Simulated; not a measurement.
A first try at a ladder of methods at one geometry of CH₅AlOS, SMILES O[CH2][AlH][SH], using the DFT code, driven from Python.

Script `methods_ch5alos.py`:
```python
# -*- coding: utf-8 -*-
"""CH5AlOS at several levels of theory."""

from pathlib import Path

import dft as az
import numpy as np

mol = (
    az.Crystal.molecule()
    .atom("O", [-0.0172, 0.6122, -1.8139])
    .atom("C", [0.73, 0.5665, -0.6808])
    .atom("Al", [0.09, -0.9364, 0.4677])
    .atom("S", [-1.9038, -0.9143, 1.3283])
    .atom("H", [-0.9212, 1.0603, -1.5575])
    .atom("H", [0.7068, 1.5388, -0.1086])
    .atom("H", [1.8084, 0.3715, -0.9803])
    .atom("H", [1.1514, -2.1299, 0.8029])
    .atom("H", [-1.5559, -0.215, 2.5252])
)

job = mol.calculation().basis(gaussian="cc-pVDZ").stress()

print("functional    E (Ha)        dipole (D)   HOMO (eV)  LUMO (eV)")
for name in ["lc_wpbe", "pbe", "lda", "hse06"]:
    report = job.functional(name).forces().orbitals().run(threads=1, pin="off", runs_dir="runs").report
    lines = Path(report["orbitals_path"]).read_text().splitlines()
    field_of = lambda key: [line.split("=")[1].strip() for line in lines if line.startswith(key)]
    orbitals = [(27.211386 * float(e), s, float(n)) for e, s, n in zip(field_of("Ene="), field_of("Spin="), field_of("Occup="))]
    homo = max(e for e, _, n in orbitals if n > 0.5)
    lumo = min(e for e, _, n in orbitals if n < 0.5)
    dipole = 4.803205 * np.linalg.norm(report["charge_distribution"]["dipole_moment_e_ang"])
    print(f"{name:10s} {report['free_energy_ev'] / 27.211386246:14.6f} {dipole:9.3f} {homo:11.3f} {lumo:10.3f}")
```

`python methods_ch5alos.py` gives:
```text
functional    E (Ha)        dipole (D)   HOMO (eV)  LUMO (eV)
Traceback (most recent call last):
  File "methods_ch5alos.py", line 26, in <module>
    report = job.functional(name).forces().orbitals().run(threads=1, pin="off", runs_dir="runs").report
             ~~~~~~~~~~~~~~~~~~~~~~~~~~~~~~~~~~~~~~~~~~~~^^^^^^^^^^^^^^^^^^^^^^^^^^^^^^^^^^^^^^^
  ...
dft.RefusalError: invalid value for `basis.gaussian`: such a run doesn't read output.stress; remove what it names
```
(Library frames cut from the traceback.)

Find the fault and give the corrected script.

The fault: a molecule has no stress. The correction:

```diff
--- before
+++ after
@@ -21,3 +21,3 @@
 
-job = mol.calculation().basis(gaussian="cc-pVDZ").stress()
+job = mol.calculation().basis(gaussian="cc-pVDZ")
```

The mended script runs so:

Running `python methods_ch5alos.py` prints:
```text
functional    E (Ha)        dipole (D)   HOMO (eV)  LUMO (eV)
lc_wpbe       -756.682644     1.815      -8.839      0.484
pbe           -756.502429     1.685      -4.794     -2.368
lda           -753.584147     1.795      -4.872     -2.578
hse06         -756.551071     1.750      -5.765     -1.973
```

What to keep in mind:
- Total energies depend on the basis set; only differences at equal settings carry meaning.
- The geometry is a force-field or estimated start, not a minimum of this method, and the basis set is short of its limit. A lower total doesn't mark the better method: functionals have no common bound, and MP2 and coupled cluster aren't variational.
- Levels such as HOMO and LUMO are orbital energies: with these approximate functionals they aren't the ionisation energy and electron affinity, and their gap isn't the fundamental gap.
- For Al to Cl the sets with a tight d function, cc-pV(X+d)Z, are usual.
- hse06 follows the composition of plane-wave codes, whose totals differ by tens of mHa, up to about 0.1 Ha, from the form usual in Gaussian-basis programs (wpbeh).
- Timing: 14 s on 1 thread of Arm Neoverse V1 (shared host), peak memory 0.25 GiB.
